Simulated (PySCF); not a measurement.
# BrGe2H6N: NMR shifts at several levels of theory, part 2 of 2

PySCF 2.14.0. Atoms count from 0.

## 6. Shielding tensors: PBE0/cc-pVTZ

Job settings and geometry (Å):

```
{"job": {"kind": "nmr", "xc": "PBE0", "basis": "cc-pVTZ", "pop": true}, "charge": 0, "multiplicity": 1}
Ge    -1.233188     0.218708     0.598533
N      0.215999    -0.560925    -0.239027
Ge     1.790899     0.269322    -0.583073
Br     3.011727     0.641213     1.366409
H     -2.477552    -0.606481     0.226766
H     -1.323141     1.648650     0.041969
H     -1.078579     0.260540     2.132553
H      0.290616    -1.567506    -0.114845
H      1.499109     1.658656    -1.159849
H      2.664731    -0.630293    -1.465590
```

Level: GIAO PBE0/cc-pVTZ NMR shielding, non-relativistic, gas phase.

The program printed:

```text
coarse grid: 42120 points
cycle   1  E = -6785.7577608527  dE = -2.068e+00  |g| = 7.350e-01  |ddm| = 5.478e+00
cycle   2  E = -6785.6815731667  dE =  7.619e-02  |g| = 9.367e-01  |ddm| = 1.731e+00
cycle   3  E = -6785.8275141518  dE = -1.459e-01  |g| = 1.804e-01  |ddm| = 1.098e+00
cycle   4  E = -6785.8342808380  dE = -6.767e-03  |g| = 3.392e-02  |ddm| = 2.469e-01
cycle   5  E = -6785.8344615226  dE = -1.807e-04  |g| = 9.580e-03  |ddm| = 4.653e-02
cycle   6  E = -6785.8344796583  dE = -1.814e-05  |g| = 3.084e-03  |ddm| = 1.469e-02
cycle   7  E = -6785.8344820200  dE = -2.362e-06  |g| = 3.645e-04  |ddm| = 4.445e-03
final grid: 82376 points
cycle   8  E = -6785.8343403961  dE = -5.642e-08  |g| = 3.456e-04  |ddm| = 2.705e-03
cycle   9  E = -6785.8343403962  dE = -2.728e-11  |g| = 3.527e-04  |ddm| = 7.602e-04
cycle  10  E = -6785.8343404133  dE = -1.711e-08  |g| = 4.574e-05  |ddm| = 3.793e-04
cycle  11  E = -6785.8343404137  dE = -3.956e-10  |g| = 1.083e-05  |ddm| = 6.286e-05
converged SCF energy = -6785.8343404137

GIAO shielding tensors (ppm)
atom      isotropic    diamagn.    paramagn.     s11        s22        s33       span
  0 Ge    1534.410    2755.483   -1221.073   1433.017   1471.294   1698.920    265.902
  1 N      240.222     303.759     -63.536    208.730    245.663    266.274     57.544
  2 Ge    1410.245    2755.218   -1344.972   1255.659   1445.234   1529.843    274.184
  3 Br    2579.665    3122.509    -542.845   2233.613   2608.359   2897.023    663.409
  4 H       26.477      28.386      -1.909     19.744     21.765     37.923     18.180
  5 H       26.643      29.242      -2.599     20.239     23.297     36.394     16.155
  6 H       26.241      28.551      -2.310     19.052     22.945     36.726     17.673
  7 H       31.059      29.897       1.162     21.512     29.125     42.541     21.029
  8 H       25.576      28.427      -2.850     18.690     21.579     36.459     17.769
  9 H       25.362      27.329      -1.968     17.638     21.249     37.199     19.560
```

It took 31 s on 1 thread of Intel Xeon 6975P-C, shared host; peak memory 1.2 GiB.

In short: δ Ge2 5, Ge0 -119, N1 26.5, Br3 38, H8 5.82, H4 4.84 ppm (means over like atoms).

## 7. NMR shieldings: PBE0/aug-cc-pVDZ

Settings changed since step 6:

```diff
@@ -1,2 +1,2 @@
-{"job": {"kind": "nmr", "xc": "PBE0", "basis": "cc-pVTZ", "pop": true}, "charge": 0, "multiplicity": 1}
+{"job": {"kind": "nmr", "xc": "PBE0", "basis": "aug-cc-pVDZ", "pop": true}, "charge": 0, "multiplicity": 1}
 Ge    -1.233188     0.218708     0.598533
```

With the program's defaults for keys left out, this is: GIAO PBE0/aug-cc-pVDZ NMR shielding, non-relativistic, gas phase.

The program printed:

```text
coarse grid: 42120 points
cycle   1  E = -6785.5532573117  dE = -2.043e+00  |g| = 4.721e-01  |ddm| = 6.101e+00
cycle   2  E = -6785.4950288108  dE =  5.823e-02  |g| = 6.809e-01  |ddm| = 2.247e+00
cycle   3  E = -6785.6013024958  dE = -1.063e-01  |g| = 1.063e-01  |ddm| = 1.241e+00
cycle   4  E = -6785.6041120597  dE = -2.810e-03  |g| = 2.452e-02  |ddm| = 2.657e-01
cycle   5  E = -6785.6042777622  dE = -1.657e-04  |g| = 6.132e-03  |ddm| = 6.865e-02
cycle   6  E = -6785.6042888297  dE = -1.107e-05  |g| = 1.225e-03  |ddm| = 1.766e-02
cycle   7  E = -6785.6042892660  dE = -4.362e-07  |g| = 2.100e-04  |ddm| = 3.867e-03
final grid: 82376 points
cycle   8  E = -6785.6041768603  dE = -4.940e-08  |g| = 1.483e-04  |ddm| = 5.816e-03
cycle   9  E = -6785.6041768615  dE = -1.186e-09  |g| = 1.319e-04  |ddm| = 8.187e-04
cycle  10  E = -6785.6041768664  dE = -4.866e-09  |g| = 2.569e-05  |ddm| = 3.654e-04
cycle  11  E = -6785.6041768665  dE = -1.510e-10  |g| = 7.817e-06  |ddm| = 5.854e-05
converged SCF energy = -6785.6041768665

GIAO shielding tensors (ppm)
atom      isotropic    diamagn.    paramagn.     s11        s22        s33       span
  0 Ge    1655.161    2759.123   -1103.962   1561.611   1584.560   1819.312    257.700
  1 N      240.419     302.288     -61.869    207.711    247.825    265.721     58.010
  2 Ge    1541.216    2756.944   -1215.728   1395.244   1567.522   1660.882    265.639
  3 Br    2592.589    3124.970    -532.381   2234.089   2627.315   2916.364    682.275
  4 H       26.415      27.949      -1.534     19.602     21.713     37.929     18.327
  5 H       26.600      28.777      -2.177     20.067     23.273     36.459     16.392
  6 H       26.129      28.041      -1.912     18.856     22.779     36.751     17.895
  7 H       31.225      38.586      -7.361     21.909     29.399     42.368     20.459
  8 H       25.465      26.733      -1.268     18.495     21.426     36.475     17.981
  9 H       25.235      25.524      -0.289     17.444     21.099     37.163     19.718
```

It took 20 s on 1 thread of Intel Xeon 6975P-C, shared host; peak memory 0.93 GiB.

Key values: δ Ge2 -27, Ge0 -141, N1 29.4, Br3 51, H8 6.04, H4 5.01 ppm (means over like atoms).

## 8. Shielding tensors: PBE0/pcSseg-0

Settings changed since step 7:

```diff
@@ -1,2 +1,2 @@
-{"job": {"kind": "nmr", "xc": "PBE0", "basis": "aug-cc-pVDZ", "pop": true}, "charge": 0, "multiplicity": 1}
+{"job": {"kind": "nmr", "xc": "PBE0", "basis": "pcSseg-0", "pop": true}, "charge": 0, "multiplicity": 1}
 Ge    -1.233188     0.218708     0.598533
```

Method: GIAO PBE0/pcSseg-0 NMR shielding, non-relativistic, gas phase.

The program printed:

```text
coarse grid: 42120 points
cycle   1  E = -6777.8435202146  dE = -3.730e+00  |g| = 4.732e-01  |ddm| = 3.223e+00
cycle   2  E = -6777.8082250898  dE =  3.530e-02  |g| = 5.987e-01  |ddm| = 1.245e+00
cycle   3  E = -6777.8880930821  dE = -7.987e-02  |g| = 1.231e-01  |ddm| = 7.509e-01
cycle   4  E = -6777.8916679019  dE = -3.575e-03  |g| = 3.290e-02  |ddm| = 2.170e-01
cycle   5  E = -6777.8919870775  dE = -3.192e-04  |g| = 2.981e-03  |ddm| = 6.233e-02
cycle   6  E = -6777.8919891934  dE = -2.116e-06  |g| = 6.963e-04  |ddm| = 6.328e-03
final grid: 82376 points
cycle   7  E = -6777.8918720492  dE = -9.867e-08  |g| = 5.522e-04  |ddm| = 2.391e-03
cycle   8  E = -6777.8918720680  dE = -1.883e-08  |g| = 5.019e-04  |ddm| = 1.809e-03
cycle   9  E = -6777.8918721327  dE = -6.464e-08  |g| = 1.203e-04  |ddm| = 8.323e-04
cycle  10  E = -6777.8918721357  dE = -3.020e-09  |g| = 1.844e-05  |ddm| = 1.359e-04
cycle  11  E = -6777.8918721358  dE = -8.913e-11  |g| = 1.141e-06  |ddm| = 3.157e-05
converged SCF energy = -6777.8918721358

GIAO shielding tensors (ppm)
atom      isotropic    diamagn.    paramagn.     s11        s22        s33       span
  0 Ge    1663.713    2747.885   -1084.172   1551.212   1593.782   1846.145    294.933
  1 N      261.283     321.186     -59.903    226.676    266.748    290.426     63.750
  2 Ge    1527.401    2747.410   -1220.009   1326.150   1588.386   1667.667    341.517
  3 Br    2678.366    3119.255    -440.889   2367.788   2775.969   2891.341    523.553
  4 H       27.626      28.588      -0.963     20.520     23.261     39.096     18.577
  5 H       27.755      28.972      -1.217     20.920     24.820     37.525     16.605
  6 H       27.526      28.259      -0.733     20.000     24.709     37.868     17.867
  7 H       33.923      32.308       1.614     23.473     31.045     47.250     23.776
  8 H       26.766      28.344      -1.578     19.300     22.831     38.166     18.867
  9 H       26.617      27.979      -1.362     18.433     22.386     39.032     20.598
```

Run time: 7.2 s. Hardware: 1 thread of Intel Xeon 6975P-C, shared host; peak memory 0.68 GiB.

This run: δ Ge2 21, Ge0 -115, N1 4.7, Br3 -119, H8 6.14, H4 5.20 ppm (means over like atoms).

## 9. Shielding tensors: PBE0/pcSseg-2

Settings changed since step 8:

```diff
@@ -1,2 +1,2 @@
-{"job": {"kind": "nmr", "xc": "PBE0", "basis": "pcSseg-0", "pop": true}, "charge": 0, "multiplicity": 1}
+{"job": {"kind": "nmr", "xc": "PBE0", "basis": "pcSseg-2", "pop": true}, "charge": 0, "multiplicity": 1}
 Ge    -1.233188     0.218708     0.598533
```

Method: GIAO PBE0/pcSseg-2 NMR shielding, non-relativistic, gas phase.

The program printed:

```text
coarse grid: 42120 points
cycle   1  E = -6785.7010355105  dE = -2.503e+00  |g| = 1.742e+00  |ddm| = 2.351e+00
cycle   2  E = -6785.5679325597  dE =  1.331e-01  |g| = 1.859e+00  |ddm| = 9.165e-01
cycle   3  E = -6785.8197814376  dE = -2.518e-01  |g| = 3.525e-01  |ddm| = 6.808e-01
cycle   4  E = -6785.8353760744  dE = -1.559e-02  |g| = 1.433e-01  |ddm| = 2.224e-01
cycle   5  E = -6785.8392133304  dE = -3.837e-03  |g| = 3.339e-02  |ddm| = 8.580e-02
cycle   6  E = -6785.8393615851  dE = -1.483e-04  |g| = 3.754e-03  |ddm| = 1.417e-02
cycle   7  E = -6785.8393624214  dE = -8.363e-07  |g| = 1.895e-03  |ddm| = 3.136e-03
final grid: 82376 points
cycle   8  E = -6785.8392910574  dE =  2.584e-07  |g| = 2.780e-03  |ddm| = 3.500e-03
cycle   9  E = -6785.8392901327  dE =  9.248e-07  |g| = 4.082e-03  |ddm| = 3.556e-03
cycle  10  E = -6785.8392919925  dE = -1.860e-06  |g| = 2.684e-04  |ddm| = 1.937e-03
cycle  11  E = -6785.8392920069  dE = -1.434e-08  |g| = 6.356e-05  |ddm| = 1.793e-04
cycle  12  E = -6785.8392920078  dE = -8.959e-10  |g| = 1.495e-05  |ddm| = 5.105e-05
converged SCF energy = -6785.8392920078

GIAO shielding tensors (ppm)
atom      isotropic    diamagn.    paramagn.     s11        s22        s33       span
  0 Ge    1467.250    2755.146   -1287.896   1359.807   1402.733   1639.210    279.403
  1 N      235.401     311.742     -76.341    201.911    242.424    261.868     59.957
  2 Ge    1337.563    2754.280   -1416.716   1177.665   1375.106   1459.918    282.253
  3 Br    2555.224    3124.678    -569.453   2195.211   2587.828   2882.634    687.423
  4 H       26.448      28.151      -1.703     19.712     21.730     37.902     18.190
  5 H       26.638      29.059      -2.421     20.206     23.308     36.399     16.193
  6 H       26.220      28.458      -2.239     19.052     22.918     36.689     17.637
  7 H       30.893      31.115      -0.222     21.375     28.923     42.380     21.005
  8 H       25.551      28.080      -2.529     18.663     21.533     36.457     17.794
  9 H       25.320      26.934      -1.614     17.572     21.208     37.180     19.608
```

Wall time 45 s (1 thread of Intel Xeon 6975P-C, shared host); peak memory 1.6 GiB.

Key values: δ Ge2 0, Ge0 -130, N1 26.3, Br3 37, H8 5.81, H4 4.81 ppm (means over like atoms).

## 10. Run by run: NMR shifts

Shifts (ppm), means over like atoms, with basis size and wall time:

```tsv
run	H8	H4	H7	Ge2	Ge0	N1	Br3	functions	time
PBE0/6-31G*	5.99	5.06	-0.16	26	-81	19.5	-45	122	11 s
PBE0/def2-SVP	5.76	4.84	0.13	-16	-142	25.3	0	140	12 s
PBE0/def2-TZVP	5.97	4.99	-0.03	4	-123	27.3	24	211	23 s
PBE0/cc-pVDZ	5.74	4.82	-0.01	-2	-119	29.2	21	125	12 s
PBE0/cc-pVTZ	5.82	4.84	0.23	5	-119	26.5	38	243	31 s
PBE0/aug-cc-pVDZ	6.04	5.01	0.17	-27	-141	29.4	51	185	20 s
PBE0/pcSseg-0	6.14	5.20	-1.09	21	-115	4.7	-119	96	7.2 s
PBE0/pcSseg-2	5.81	4.81	0.35	0	-130	26.3	37	309	45 s
```

## 11. Outcome

The summary covers parts 1 to 2.

```
                                                            quantity                  value
¹H shifts against TMS (PBE0/6-31G*, means over atoms taken as alike)  5.99, 5.06, -0.16 ppm
                             ⁷³Ge shifts against GeMe4 (PBE0/6-31G*)            26, -81 ppm
                                ¹⁵N shifts against NH3 (PBE0/6-31G*)               19.5 ppm
                               ⁷⁹Br shifts against HBr (PBE0/6-31G*)                -45 ppm
                                           range of the shift of Br3         -119 to 51 ppm
```

**Reading.** Single values in the summary come from the first sound run of each kind (PBE0/6-31G*), which need not be the best level. At PBE0/6-31G*: Shielding is most anisotropic at Br3 (span 622 ppm, paramagnetic term -498 ppm). Across the 8 runs the shift of Br3 moves most, between -119 (PBE0/pcSseg-0) and 51 ppm (PBE0/aug-cc-pVDZ). Part of that comes from the computed reference. Spin-orbit coupling is left out, which matters for shieldings and couplings at and beside the heavy atoms. The geometry optimisation behind these runs did not converge, so the values belong to an unrelaxed structure.
